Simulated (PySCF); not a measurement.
# RuCl₅O−: ligand-field states

Wanted: ligand-field states for RuCl₅O−.

Programs: PySCF 2.14.0, with routines of our own; each step states its level. All values are computed. Atoms count from 0.

## 1. The system as given

7 atoms, charge -1, states of the metal's open shell are computed; geometry from: model start, shaken.

## 2. Relaxing the molecule at PBE0-D3(BJ)/def2-SVP

Job settings and geometry (Å):

```
{"job": {"xc": "PBE0", "basis": "def2-SVP", "d3": "d3bj", "grid": 1, "maxiter": 45, "kind": "geom"}, "charge": -1, "metal": "Ru", "open_shell": "d2"}
Ru     0.000020     0.004480    -0.004110
O     -0.013360    -0.006820     1.765130
Cl     0.000900     0.020100    -2.337380
Cl     2.320690     0.007350     0.005350
Cl    -2.328420    -0.013960    -0.000440
Cl     0.010430     2.309840    -0.006860
Cl    -0.028520    -2.349340    -0.027630
```

The run is started by

```console
$ OMP_NUM_THREADS=1 python lf_run.py task.json out
```

This one command runs all jobs of the session in turn.

Log:

```text
step   0  E = -2469.64778883  max force = 0.120114
step   1  E = -2469.66335808  max force = 0.036378
step   2  E = -2469.66296829  max force = 0.026716
step   3  E = -2469.66772805  max force = 0.014555
step   4  E = -2469.66802371  max force = 0.007833
step   5  E = -2469.66818760  max force = 0.002232
step   6  E = -2469.66813095  max force = 0.006350
step   7  E = -2469.66823800  max force = 0.003483
step   8  E = -2469.66823303  max force = 0.002965
step   9  E = -2469.66825132  max force = 0.001294
step  10  E = -2469.66825457  max force = 0.000129
optimisation converged
```

It took 8.2 min on 1 thread of Intel Xeon at 2.50GHz, shared host; peak memory 0.57 GiB.

Relaxation path: (the energy doesn't fall at every step)

```tsv
step	energy from step 0 (eV)	largest force component (eV/Å)
0	0.0000	6.1765
1	-0.4237	1.8706
2	-0.4131	1.3738
3	-0.5426	0.7484
4	-0.5506	0.4028
5	-0.5551	0.1148
6	-0.5535	0.3265
7	-0.5565	0.1791
8	-0.5563	0.1525
9	-0.5568	0.0665
10	-0.5569	0.0066
```

Distances of close pairs at the start and the end, largest changes first:

```tsv
bond	before (Å)	after (Å)	change (Å)
Ru0–O1	1.769	1.627	-0.142
Ru0–Cl2	2.333	2.378	+0.045
Ru0–Cl5	2.305	2.342	+0.037
Ru0–Cl3	2.321	2.344	+0.023
Ru0–Cl6	2.354	2.340	-0.014
Ru0–Cl4	2.329	2.338	+0.010
```

The end geometry:

```xyz
7
Cl5ORu
Ru   -0.0093   -0.0065    0.1249
O     0.0018   -0.0085    1.7523
Cl    0.0059    0.0087   -2.2530
Cl    2.3277   -0.0137   -0.0527
Cl   -2.3402    0.0010   -0.0633
Cl   -0.0049    2.3295   -0.0460
Cl   -0.0192   -2.3387   -0.0683
```

```tsv
at the end point	value
point group (found at 0.08 Å tolerance)	C4v
rotational constants (GHz, main isotopes)	0.839, 0.839, 0.663
```

## 3. Ligand-field states: state-averaged CASSCF in dichloromethane

Job settings and geometry (Å):

```
{"job": {"kind": "lf", "basis": {"metal": "x2c-TZVPall", "ligand": "x2c-SVPall"}, "nevpt": true, "solvent": "dichloromethane"}, "charge": -1, "metal": "Ru", "open_shell": "d2"}
Ru     0.000000     0.000000     0.000000
O     -0.000000    -0.000000     1.627336
Cl     0.000000     0.000000    -2.377963
Cl     2.334049     0.000000    -0.182477
Cl    -2.334049     0.000000    -0.182477
Cl    -0.000000     2.334049    -0.182477
Cl     0.000000    -2.334049    -0.182477
```

Level: state-averaged CASSCF of the metal d shell, SC-NEVPT2 on the averaged canonical orbitals, state-interaction spin-orbit coupling.

Log:

```text
basis functions 167, electrons 138, active (2e, 5o)
stage 1: DIIS on the effective Fock matrix, level shift 0.30
cycle   1  E = -6903.0077067416  dE = -6.903e+03  max|g| = 1.511e+00
cycle   2  E = -6903.6670832432  dE = -6.594e-01  max|g| = 6.738e-01
cycle   3  E = -6903.7457130288  dE = -7.863e-02  max|g| = 8.342e-01
cycle   4  E = -6904.6833163888  dE = -9.376e-01  max|g| = 4.703e-01
cycle   5  E = -6904.6187068640  dE =  6.461e-02  max|g| = 8.075e-01
cycle   6  E = -6905.3143784317  dE = -6.957e-01  max|g| = 3.990e-01
cycle   7  E = -6904.7814450455  dE =  5.329e-01  max|g| = 6.875e-01
cycle   8  E = -6905.3690200402  dE = -5.876e-01  max|g| = 5.187e-01
cycle   9  E = -6904.7398957799  dE =  6.291e-01  max|g| = 7.565e-01
cycle  10  E = -6905.0808448524  dE = -3.409e-01  max|g| = 9.011e-01
cycle  11  E = -6904.6675672446  dE =  4.133e-01  max|g| = 1.282e+00
cycle  12  E = -6905.0724711171  dE = -4.049e-01  max|g| = 1.171e+00
cycle  13  E = -6904.6319645188  dE =  4.405e-01  max|g| = 1.389e+00
cycle  14  E = -6905.1697645540  dE = -5.378e-01  max|g| = 1.160e+00
cycle  15  E = -6904.6889157021  dE =  4.808e-01  max|g| = 1.330e+00
stage 2: quasi-Newton rotations from the point of smallest gradient
cycle  17  E = -6905.6207669244  dE = -3.064e-01  max|g| = 5.306e-01
cycle  18  E = -6905.9211379705  dE = -3.004e-01  max|g| = 5.806e-01
cycle  20  E = -6906.2773551256  dE = -3.562e-01  max|g| = 3.671e-01
cycle  21  E = -6906.3927777092  dE = -1.154e-01  max|g| = 5.210e-01
cycle  24  E = -6906.4795472016  dE = -8.677e-02  max|g| = 1.943e-01
cycle  25  E = -6906.5189765820  dE = -3.943e-02  max|g| = 8.800e-02
cycle  26  E = -6906.5404046955  dE = -2.143e-02  max|g| = 3.605e-02
cycle  27  E = -6906.5426610563  dE = -2.256e-03  max|g| = 1.428e-02
cycle  28  E = -6906.5435124848  dE = -8.514e-04  max|g| = 1.366e-02
cycle  29  E = -6906.5436747570  dE = -1.623e-04  max|g| = 4.996e-03
cycle  30  E = -6906.5437101242  dE = -3.537e-05  max|g| = 1.948e-03
cycle  31  E = -6906.5437184816  dE = -8.357e-06  max|g| = 1.073e-03
cycle  32  E = -6906.5437213012  dE = -2.820e-06  max|g| = 5.160e-04
cycle  33  E = -6906.5437221812  dE = -8.799e-07  max|g| = 2.000e-04
cycle  34  E = -6906.5437223495  dE = -1.684e-07  max|g| = 9.871e-05
cycle  35  E = -6906.5437223766  dE = -2.708e-08  max|g| = 4.787e-05
cycle  36  E = -6906.5437223837  dE = -7.120e-09  max|g| = 1.799e-05
cycle  37  E = -6906.5437223850  dE = -1.215e-09  max|g| = 4.934e-06
converged average energy = -6906.5437223850

 mult deg   label        CASSCF/cm-1   NEVPT2/cm-1
   1   1   1A1                 0.0           0.0
   3   2   3E              -6528.2       21603.6
   3   1   3A2             22565.4       26079.1
   1   2   1E               -480.6       26542.4
   1   1   1A2             25470.8       28045.2
   3   1   3A2             11612.9       35004.2
   1   1   1B2             19135.5       41261.4
   1   1   1B1             19410.3       41302.6
   1   1   1A1             26601.5       45524.4
   3   1   3B2             29771.1       48510.9
   3   2   3E              22666.1       49885.5
   1   2   1E              27833.6       52650.2
   1   1   1B2             37252.7       54306.2
   1   1   1A1             58229.6       57202.5
   3   2   3E              45214.6       69957.9
   1   2   1E              49993.7       73858.2
   3   1   3B1             58668.5       77929.4
   1   1   1B1             67704.4       83102.0
   1   1   1A1             87571.9      106174.3

spin-orbit levels / cm-1
      0.00  x1  1A1 1.00
  21132.34  x1  3E 1.00
  21143.63  x1  3E 1.00
  21567.95  x2  3E 0.99
  22053.41  x1  3E 0.99
  22068.28  x1  3E 0.99
  25846.44  x2  3A2 0.72 1E 0.28
  26158.30  x1  3A2 0.99
  26877.94  x2  1E 0.71 3A2 0.28
  28136.29  x1  1A2 0.99
  34991.96  x1  3A2 0.99
  35061.66  x2  3A2 0.99
  41278.26  x1  1B2 0.99
  41337.59  x1  1B1 1.00
  45610.07  x1  1A1 0.99
  48571.39  x1  3B2 0.99
  48578.12  x2  3B2 1.00
  49605.23  x1  3E 0.99
  49605.25  x1  3E 0.99
  49917.22  x2  3E 0.97
  50326.87  x1  3E 0.98
  50348.21  x1  3E 1.00
  52785.77  x2  1E 0.98
  54350.23  x1  1B2 1.00
  57377.42  x1  1A1 0.99
  69609.87  x1  3E 1.00
  69612.88  x1  3E 1.00
  69986.71  x2  3E 0.99
  70455.95  x1  3E 1.00
  70465.49  x1  3E 0.99
```

Wall time 89 s (1 thread of Intel Xeon at 2.50GHz, shared host); peak memory 0.63 GiB.

Warnings kept with the result: an active orbital is not mainly the metal shell.

An active orbital is only 52 % metal, under the run's own bar for a metal shell, so levels, ζ, ground spin and magnetism of this run may not be those of the metal's shell and are not read here.

## 4. Ligand-field states: state-averaged CASSCF (basis x2c-TZVPall) in dichloromethane

Job settings and geometry (Å):

```
{"job": {"kind": "lf", "basis": "x2c-TZVPall", "nevpt": true, "solvent": "dichloromethane"}, "charge": -1, "metal": "Ru", "open_shell": "d2"}
Ru     0.000000     0.000000     0.000000
O     -0.000000    -0.000000     1.627336
Cl     0.000000     0.000000    -2.377963
Cl     2.334049     0.000000    -0.182477
Cl    -2.334049     0.000000    -0.182477
Cl    -0.000000     2.334049    -0.182477
Cl     0.000000    -2.334049    -0.182477
```

With the program's defaults for keys left out, this is: state-averaged CASSCF of the metal d shell, SC-NEVPT2 on the averaged canonical orbitals, state-interaction spin-orbit coupling.

Log:

```text
basis functions 279, electrons 138, active (2e, 5o)
stage 1: DIIS on the effective Fock matrix, level shift 0.30
cycle   1  E = -6903.5711578671  dE = -6.904e+03  max|g| = 1.202e+00
cycle   2  E = -6904.4356214838  dE = -8.645e-01  max|g| = 8.168e-01
cycle   3  E = -6905.4720343960  dE = -1.036e+00  max|g| = 1.060e+00
cycle   4  E = -6905.2323469434  dE =  2.397e-01  max|g| = 5.047e-01
cycle   5  E = -6904.4177078407  dE =  8.146e-01  max|g| = 1.043e+00
cycle   6  E = -6903.9768336088  dE =  4.409e-01  max|g| = 1.141e+00
cycle   7  E = -6904.7666660325  dE = -7.898e-01  max|g| = 1.524e+00
cycle   8  E = -6905.6325124522  dE = -8.658e-01  max|g| = 1.316e+00
cycle   9  E = -6906.4056960306  dE = -7.732e-01  max|g| = 8.367e-01
cycle  10  E = -6906.7987468476  dE = -3.931e-01  max|g| = 4.642e-01
cycle  11  E = -6906.9122720077  dE = -1.135e-01  max|g| = 2.102e-01
...
cycle  51  E = -6907.5050846267  dE = -8.472e-07  max|g| = 5.430e-04
cycle  52  E = -6907.5050850150  dE = -3.882e-07  max|g| = 2.998e-04
cycle  53  E = -6907.5050851276  dE = -1.127e-07  max|g| = 1.774e-04
cycle  54  E = -6907.5050851811  dE = -5.347e-08  max|g| = 1.099e-04
cycle  55  E = -6907.5050852015  dE = -2.041e-08  max|g| = 9.815e-05
cycle  56  E = -6907.5050852198  dE = -1.833e-08  max|g| = 9.777e-05
cycle  57  E = -6907.5050852319  dE = -1.204e-08  max|g| = 5.478e-05
cycle  58  E = -6907.5050852388  dE = -6.934e-09  max|g| = 4.548e-05
cycle  59  E = -6907.5050852416  dE = -2.806e-09  max|g| = 2.899e-05
cycle  60  E = -6907.5050852426  dE = -9.441e-10  max|g| = 1.815e-05
cycle  61  E = -6907.5050852429  dE = -3.783e-10  max|g| = 8.432e-06
converged average energy = -6907.5050852429

 mult deg   label        CASSCF/cm-1   NEVPT2/cm-1
   1   1   1A1                 0.0           0.0
   3   2   3E              -6445.4       21740.8
   3   1   3A2             22372.7       25979.5
   1   2   1E               -249.6       26763.3
   1   1   1A2             25266.4       27808.9
   3   1   3A2             11992.5       35013.9
   1   1   1B2             19603.5       41249.9
   1   1   1B1             19892.5       41261.1
   1   1   1A1             27138.0       45493.5
   3   1   3B2             29450.1       47973.9
   3   2   3E              23032.3       49673.9
   1   2   1E              28232.6       52389.3
   1   1   1B2             37047.9       53730.3
   1   1   1A1             58367.6       56525.9
   3   2   3E              45443.7       69177.8
   1   2   1E              50226.6       72933.7
   3   1   3B1             58823.6       77099.5
   1   1   1B1             67703.4       81820.8
   1   1   1A1             87437.0      104369.8

spin-orbit levels / cm-1
      0.00  x1  1A1 1.00
  21263.13  x1  3E 1.00
  21274.93  x1  3E 1.00
  21704.58  x2  3E 0.99
  22194.62  x1  3E 0.99
  22208.15  x1  3E 0.99
  25813.27  x2  3A2 0.81 1E 0.19
  26059.27  x1  3A2 0.99
  27032.92  x2  1E 0.80 3A2 0.18
  27904.71  x1  1A2 0.99
  35002.00  x1  3A2 0.99
  35072.91  x2  3A2 0.99
  41266.44  x1  1B2 0.99
  41296.67  x1  1B1 1.00
  45580.24  x1  1A1 0.98
  48037.27  x1  3B2 0.99
  48043.17  x2  3B2 1.00
  49390.97  x1  3E 0.99
  49393.22  x1  3E 0.99
  49705.87  x2  3E 0.97
  50117.09  x1  3E 0.98
  50142.47  x1  3E 1.00
  52529.21  x2  1E 0.98
  53774.88  x1  1B2 1.00
  56710.92  x1  1A1 0.99
  68827.09  x1  3E 1.00
  68829.86  x1  3E 1.00
  69205.98  x2  3E 0.99
  69681.91  x1  3E 1.00
  69692.67  x1  3E 0.99
```

It took 5.5 min on 1 thread of Intel Xeon at 2.50GHz, shared host; peak memory 1 GiB.

Warnings kept with the result: an active orbital is not mainly the metal shell.

An active orbital is only 51 % metal, under the run's own bar for a metal shell, so levels, ζ, ground spin and magnetism of this run may not be those of the metal's shell and are not read here.

## 5. Ligand-field states: state-averaged CASSCF (avg hs) in dichloromethane

Job settings and geometry (Å):

```
{"job": {"kind": "lf", "basis": {"metal": "x2c-TZVPall", "ligand": "x2c-SVPall"}, "nevpt": true, "solvent": "dichloromethane", "avg": "hs"}, "charge": -1, "metal": "Ru", "open_shell": "d2"}
Ru     0.000000     0.000000     0.000000
O     -0.000000    -0.000000     1.627336
Cl     0.000000     0.000000    -2.377963
Cl     2.334049     0.000000    -0.182477
Cl    -2.334049     0.000000    -0.182477
Cl    -0.000000     2.334049    -0.182477
Cl     0.000000    -2.334049    -0.182477
```

Method: state-averaged CASSCF of the metal d shell, SC-NEVPT2 on the averaged canonical orbitals, state-interaction spin-orbit coupling.

Log:

```text
basis functions 167, electrons 138, active (2e, 5o)
stage 1: DIIS on the effective Fock matrix, level shift 0.30
cycle   1  E = -6903.0175911429  dE = -6.903e+03  max|g| = 1.511e+00
cycle   2  E = -6903.7030840696  dE = -6.855e-01  max|g| = 6.634e-01
cycle   3  E = -6903.8681420120  dE = -1.651e-01  max|g| = 7.647e-01
cycle   4  E = -6904.6377402789  dE = -7.696e-01  max|g| = 3.719e-01
cycle   5  E = -6904.2362640205  dE =  4.015e-01  max|g| = 6.420e-01
cycle   6  E = -6904.7260579794  dE = -4.898e-01  max|g| = 4.201e-01
cycle   7  E = -6904.3276465242  dE =  3.984e-01  max|g| = 9.025e-01
cycle   8  E = -6905.2329008272  dE = -9.053e-01  max|g| = 4.800e-01
cycle   9  E = -6904.6488590827  dE =  5.840e-01  max|g| = 7.972e-01
cycle  10  E = -6905.3239828056  dE = -6.751e-01  max|g| = 5.535e-01
cycle  11  E = -6904.8467293583  dE =  4.773e-01  max|g| = 6.386e-01
cycle  12  E = -6905.2580266476  dE = -4.113e-01  max|g| = 5.047e-01
cycle  13  E = -6904.7633044297  dE =  4.947e-01  max|g| = 7.200e-01
cycle  14  E = -6905.2415144637  dE = -4.782e-01  max|g| = 5.146e-01
cycle  15  E = -6904.6803639764  dE =  5.612e-01  max|g| = 8.634e-01
stage 2: quasi-Newton rotations from the point of smallest gradient
cycle  17  E = -6905.1673955687  dE = -5.297e-01  max|g| = 5.643e-01
cycle  18  E = -6905.6184279404  dE = -4.510e-01  max|g| = 5.433e-01
cycle  20  E = -6906.0429716693  dE = -4.245e-01  max|g| = 3.345e-01
cycle  21  E = -6906.2672804294  dE = -2.243e-01  max|g| = 3.522e-01
cycle  22  E = -6906.3860316763  dE = -1.188e-01  max|g| = 1.754e-01
cycle  24  E = -6906.4677851643  dE = -8.175e-02  max|g| = 2.195e-01
cycle  25  E = -6906.5306078579  dE = -6.282e-02  max|g| = 1.378e-01
cycle  26  E = -6906.5463443181  dE = -1.574e-02  max|g| = 8.236e-02
cycle  27  E = -6906.5466967143  dE = -3.524e-04  max|g| = 1.146e-01
cycle  28  E = -6906.5562982383  dE = -9.602e-03  max|g| = 1.547e-02
cycle  29  E = -6906.5566920633  dE = -3.938e-04  max|g| = 4.317e-03
cycle  30  E = -6906.5567667795  dE = -7.472e-05  max|g| = 2.116e-03
cycle  31  E = -6906.5567791983  dE = -1.242e-05  max|g| = 1.288e-03
cycle  32  E = -6906.5567820395  dE = -2.841e-06  max|g| = 7.396e-04
cycle  33  E = -6906.5567831412  dE = -1.102e-06  max|g| = 3.068e-04
cycle  34  E = -6906.5567833859  dE = -2.447e-07  max|g| = 2.453e-04
cycle  35  E = -6906.5567834712  dE = -8.527e-08  max|g| = 1.615e-04
cycle  36  E = -6906.5567834947  dE = -2.346e-08  max|g| = 5.144e-05
cycle  37  E = -6906.5567835009  dE = -6.205e-09  max|g| = 4.278e-05
cycle  38  E = -6906.5567835022  dE = -1.308e-09  max|g| = 2.490e-05
cycle  39  E = -6906.5567835027  dE = -5.311e-10  max|g| = 6.894e-06
converged average energy = -6906.5567835027

 mult deg   label        CASSCF/cm-1   NEVPT2/cm-1
   1   1   1A1                 0.0           0.0
   3   2   3E              -7231.9       22685.2
   3   1   3A2             22225.6       26611.7
   1   2   1E              -1102.3       27656.6
   1   1   1A2             25163.2       28596.8
   3   1   3A2             11091.8       35961.1
   1   1   1B2             18654.5       42234.2
   1   1   1B1             18927.1       42283.4
   1   1   1A1             26195.2       46475.4
   3   1   3B2             29321.9       49212.0
   3   2   3E              22162.7       51031.3
   1   2   1E              27311.2       53750.9
   1   1   1B2             36954.1       55114.8
   1   1   1A1             58229.3       57800.8
   3   2   3E              44577.8       71314.9
   1   2   1E              49398.6       75232.8
   3   1   3B1             58393.6       79046.5
   1   1   1B1             67451.1       84263.7
   1   1   1A1             87211.5      107654.1

spin-orbit levels / cm-1
      0.00  x1  1A1 1.00
  22211.26  x1  3E 1.00
  22222.98  x1  3E 1.00
  22646.38  x2  3E 0.99
  23126.74  x1  3E 0.98
  23144.71  x1  3E 0.99
  26492.38  x2  3A2 0.87 1E 0.13
  26693.93  x1  3A2 0.99
  27876.30  x2  1E 0.86 3A2 0.13
  28691.00  x1  1A2 0.99
  35949.10  x1  3A2 0.99
  36018.87  x2  3A2 0.99
  42251.32  x1  1B2 0.99
  42318.53  x1  1B1 1.00
  46562.22  x1  1A1 0.99
  49274.45  x1  3B2 0.99
  49279.66  x2  3B2 1.00
  50748.01  x1  3E 0.99
  50749.76  x1  3E 0.99
  51060.63  x2  3E 0.97
  51463.77  x1  3E 0.98
  51492.72  x1  3E 1.00
  53886.48  x2  1E 0.98
  55158.32  x1  1B2 1.00
  57981.35  x1  1A1 0.99
  70965.94  x1  3E 1.00
  70968.31  x1  3E 1.00
  71342.58  x2  3E 0.99
  71810.97  x1  3E 1.00
  71820.23  x1  3E 0.99
```

Wall time 89 s (1 thread of Intel Xeon at 2.50GHz, shared host); peak memory 0.63 GiB.

Warnings kept with the result: an active orbital is not mainly the metal shell.

An active orbital is only 52 % metal, under the run's own bar for a metal shell, so levels, ζ, ground spin and magnetism of this run may not be those of the metal's shell and are not read here.

## 6. Results

| quantity | value |
| --- | --- |
| point group | C4v |
| rotational constants (main isotopes) | 0.84, 0.84, 0.66 GHz |

What this shows: The optimisation took 10 steps and gained 0.557 eV; among the close pairs (by a distance rule), Ru0–O1 changed most, from 1.769 to 1.627 Å. Steps 3, 4, 5 are set aside: its active space failed the test for the metal's shell.
